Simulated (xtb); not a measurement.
**C7H10 (3-ethylidene-1,4-pentadiene) at 3 levels**

Aim: a comparison of 3 runs (GFN2-xTB, GFN0-xTB, GFN1-xTB) of C7H10 (3-ethylidene-1,4-pentadiene). 

Program for the calculation: xtb 6.7.1.

6 further runs of the same task are left out: 2 that didn't finish, 4 set aside as unsound or not needed.

**1. The molecule**

C7H10 has 17 atoms, charge 0, and is taken as a singlet. SMILES: `C=CC(C=C)=CC`. The shape is that of a GFN2-xTB optimisation. This is one conformer, not always the lowest.

Bond lengths: C1–C2 1.325 Å, C2–C3 1.468 Å, C3–C4 1.459 Å, C4–C5 1.328 Å, C3–C6 1.343 Å, C6–C7 1.494 Å, C1–H8 1.077 Å, C1–H9 1.077 Å, C2–H10 1.084 Å, C4–H11 1.084 Å, C5–H12 1.077 Å, C5–H13 1.077 Å, C6–H14 1.082 Å, C7–H15 1.090 Å, C7–H16 1.087 Å, C7–H17 1.091 Å. Some angles: C1–C2–C3 124.8°, C2–C3–C4 119.9°, C2–C3–C6 120.5°, C4–C3–C6 119.6°, C3–C4–C5 126.0°, C3–C6–C7 124.8°, C1–C2–H10 119.7°, C3–C2–H10 115.5°, C2–C1–H8 121.8°, C2–C1–H9 121.7°.

**2. Energy and gradient at GFN2-xTB (run 1)**

.CHRG reads:

```
0
```

.UHF reads:

```
0
```

mol.xyz reads:

```xyz
17

C      2.15229     0.03004    -0.13656
C      0.96617     0.57935     0.07742
C     -0.31849    -0.11078    -0.08717
C     -0.54370    -0.96181    -1.25091
C      0.17471    -0.96168    -2.36742
C     -1.29622     0.04310     0.82073
C     -1.19214     0.88526     2.04994
H      2.25505    -0.99451    -0.45357
H      3.06692     0.57841     0.01659
H      0.90451     1.60082     0.43368
H     -1.40861    -1.61058    -1.17695
H     -0.06967    -1.60900    -3.19252
H      1.02240    -0.31171    -2.50299
H     -2.23328    -0.47679     0.67268
H     -0.34120     0.57845     2.65808
H     -2.09438     0.80695     2.65048
H     -1.04435     1.93449     1.78849
```

Started as:

```bash
$ xtb mol.xyz --json --grad --gfn2 --parallel 1 > out.txt
```

Output:

```text
* xtb version 6.7.1
[...]
          :  # basis functions                  38          :
[...]
          :  # electrons                        38          :
[...]
          :  Hamiltonian                  GFN2-xTB          :
[...]
          :  net charge                          0          :
          :  unpaired electrons                  0          :
[...]
   *** convergence criteria satisfied after 10 iterations ***
[...]
         ::                     SUMMARY                     ::
         :::::::::::::::::::::::::::::::::::::::::::::::::::::
         :: total energy             -19.996303911945 Eh    ::
         :: gradient norm              0.000475703946 Eh/a0 ::
         :: HOMO-LUMO gap              3.348435628515 eV    ::
         ::.................................................::
         :: SCC energy               -20.379890880505 Eh    ::
         :: -> isotropic ES            0.002963004302 Eh    ::
         :: -> anisotropic ES          0.004763888096 Eh    ::
         :: -> anisotropic XC          0.017183974624 Eh    ::
         :: -> dispersion             -0.011413656544 Eh    ::
         :: repulsion energy           0.383586968559 Eh    ::
         :: add. restraining           0.000000000000 Eh    ::
         :: total charge               0.000000000000 e     ::
         :::::::::::::::::::::::::::::::::::::::::::::::::::::
[...]
        19        2.0000           -0.3674436              -9.9987 (HOMO)
        20                         -0.2443909              -6.6502 (LUMO)
[...]
          | TOTAL ENERGY              -19.996303911945 Eh   |
          | GRADIENT NORM               0.000475703946 Eh/α |
          | HOMO-LUMO GAP               3.348435628515 eV   |
           -------------------------------------------------
[...]
```

Standard error:

```text
normal termination of xtb
```

It took 0.039 s on 1 thread of Arm Neoverse N1, shared host.

**3. Energy and gradient at GFN0-xTB (run 2)**

mol.coord reads:

```
$coord
      4.067238640771      0.056767372784     -0.258060999579  c
      1.825796689830      1.094812830302      0.146302596569  c
     -0.601858873432     -0.209343860086     -0.164727426284  c
     -1.027444093959     -1.817557483926     -2.363877306556  c
      0.330154051233     -1.817311819530     -4.473775421962  c
     -2.449500797262      0.081447195971      1.550954922264  c
     -2.252818102211      1.672898949086      3.873825171915  c
      4.261426897337     -1.879351528202     -0.857123078347  h
      5.795638846137      1.093036487745      0.031350556408  h
      1.709276176985      3.025111374823      0.819536425728  h
     -2.661887116409     -3.043555101800     -2.224113162378  h
     -0.131657219103     -3.040569334523     -6.032988447390  h
      1.932055989817     -0.589046530307     -4.729965592677  h
     -4.220287559604     -0.901002518960      1.271180969513  h
     -0.644774553722      1.093112076790      5.023043217345  h
     -3.957804600894      1.524914496267      5.008681298798  h
     -1.973535478253      3.655656290827      3.379756276632  h
$end
```

Started as:

```bash
$ xtb --grad --gfn 0 --uhf 0 -- mol.coord > xtb.out
```

Output:

```text
* xtb version 6.7.1
[...]
          :  # basis functions                  48          :
[...]
          :  # electrons                        38          :
[...]
 Zeroth order Hamiltonian       ...        0 min,  0.001 sec ( 13.714%)
[...]
         ::                     SUMMARY                     ::
         :::::::::::::::::::::::::::::::::::::::::::::::::::::
         :: total energy             -20.272461509301 Eh    ::
         :: gradient norm              0.019045270911 Eh/a0 ::
         :: HOMO-LUMO gap              3.164761005944 eV    ::
         ::.................................................::
         :: H0 energy                -20.635671241688 Eh    ::
         :: repulsion energy           0.396952166715 Eh    ::
         :: electrostat energy        -0.028119953282 Eh    ::
         :: -> Gsolv                   0.000000000000 Eh    ::
         ::    -> Gsasa                0.000000000000 Eh    ::
         ::    -> Gshift               0.000000000000 Eh    ::
         :: dispersion energy         -0.005622481046 Eh    ::
         :: short-range corr.          0.000000000000 Eh    ::
         :: add. restraining           0.000000000000 Eh    ::
         :: total charge               0.000000000000 e     ::
         :::::::::::::::::::::::::::::::::::::::::::::::::::::
[...]
        19        2.0000           -0.4119662             -11.2102 (HOMO)
        20                         -0.2956634              -8.0454 (LUMO)
[...]
          | TOTAL ENERGY              -20.272461509301 Eh   |
          | GRADIENT NORM               0.019045270911 Eh/α |
          | HOMO-LUMO GAP               3.164761005944 eV   |
           -------------------------------------------------
[...]
```

Standard error:

```text
normal termination of xtb
```

Run time: 0.034 s. Hardware: 1 thread of Arm Neoverse N1, shared host.

**4. Energy and forces at GFN1-xTB (run 3)**

struc.xyz reads:

```xyz
17
C7H10
C      2.15229     0.03004    -0.13656
C      0.96617     0.57935     0.07742
C     -0.31849    -0.11078    -0.08717
C     -0.54370    -0.96181    -1.25091
C      0.17471    -0.96168    -2.36742
C     -1.29622     0.04310     0.82073
C     -1.19214     0.88526     2.04994
H      2.25505    -0.99451    -0.45357
H      3.06692     0.57841     0.01659
H      0.90451     1.60082     0.43368
H     -1.40861    -1.61058    -1.17695
H     -0.06967    -1.60900    -3.19252
H      1.02240    -0.31171    -2.50299
H     -2.23328    -0.47679     0.67268
H     -0.34120     0.57845     2.65808
H     -2.09438     0.80695     2.65048
H     -1.04435     1.93449     1.78849
```

Started as:

```bash
$ xtb struc.xyz --grad --json --gfn 1 > run.log
```

Output:

```text
* xtb version 6.7.1
[...]
          :  # basis functions                  48          :
[...]
          :  # electrons                        38          :
[...]
          :  Hamiltonian                  GFN1-xTB          :
[...]
          :  net charge                          0          :
          :  unpaired electrons                  0          :
[...]
   *** convergence criteria satisfied after 9 iterations ***
[...]
         ::                     SUMMARY                     ::
         :::::::::::::::::::::::::::::::::::::::::::::::::::::
         :: total energy             -20.111129098541 Eh    ::
         :: gradient norm              0.010230404130 Eh/a0 ::
         :: HOMO-LUMO gap              3.345170096556 eV    ::
         ::.................................................::
         :: SCC energy               -20.475020733611 Eh    ::
         :: -> electrostatic           0.000649244228 Eh    ::
         :: repulsion energy           0.370943134235 Eh    ::
         :: dispersion energy         -0.007051499165 Eh    ::
         :: halogen bond corr.         0.000000000000 Eh    ::
         :: add. restraining           0.000000000000 Eh    ::
         :: total charge               0.000000000000 e     ::
         :::::::::::::::::::::::::::::::::::::::::::::::::::::
[...]
        19        2.0000           -0.4054416             -11.0326 (HOMO)
        20                         -0.2825089              -7.6875 (LUMO)
[...]
          | TOTAL ENERGY              -20.111129098541 Eh   |
          | GRADIENT NORM               0.010230404130 Eh/α |
          | HOMO-LUMO GAP               3.345170096556 eV   |
           -------------------------------------------------
[...]
```

Standard error:

```text
normal termination of xtb
```

It took 0.043 s on 1 thread of Arm Neoverse N1, shared host.

**5. All runs side by side**

```
run     level  energy (Eh)  dipole moment (D)  HOMO energy (eV)  LUMO energy (eV)  wall time
  1  GFN2-xTB   -19.996304               0.63            -10.00             -6.65    0.039 s
  2  GFN0-xTB   -20.272462               0.85            -11.21             -8.05    0.034 s
  3  GFN1-xTB   -20.111129               0.65            -11.03             -7.69    0.043 s
```

**6. Outcome**

```
                       quantity          value
            run 3: total energy   -20.11113 Eh
           run 3: dipole moment         0.65 D
             run 3: HOMO energy      -11.03 eV
             run 3: LUMO energy       -7.69 eV
           run 3: HOMO–LUMO gap        3.35 eV
       run 3: dispersion energy  -18.51 kJ/mol
run 3: largest force on an atom     0.195 eV/Å
```

The dipole moment (its size) runs from 0.63 D (GFN2-xTB) to 0.85 D (GFN0-xTB). The HOMO–LUMO gap runs from 3.16 eV (GFN0-xTB) to 3.35 eV (GFN2-xTB). Force-field and semi-empirical energies have zeros of their own, so their totals don't compare. All runs together took 0.12 s, the longest 0.043 s.
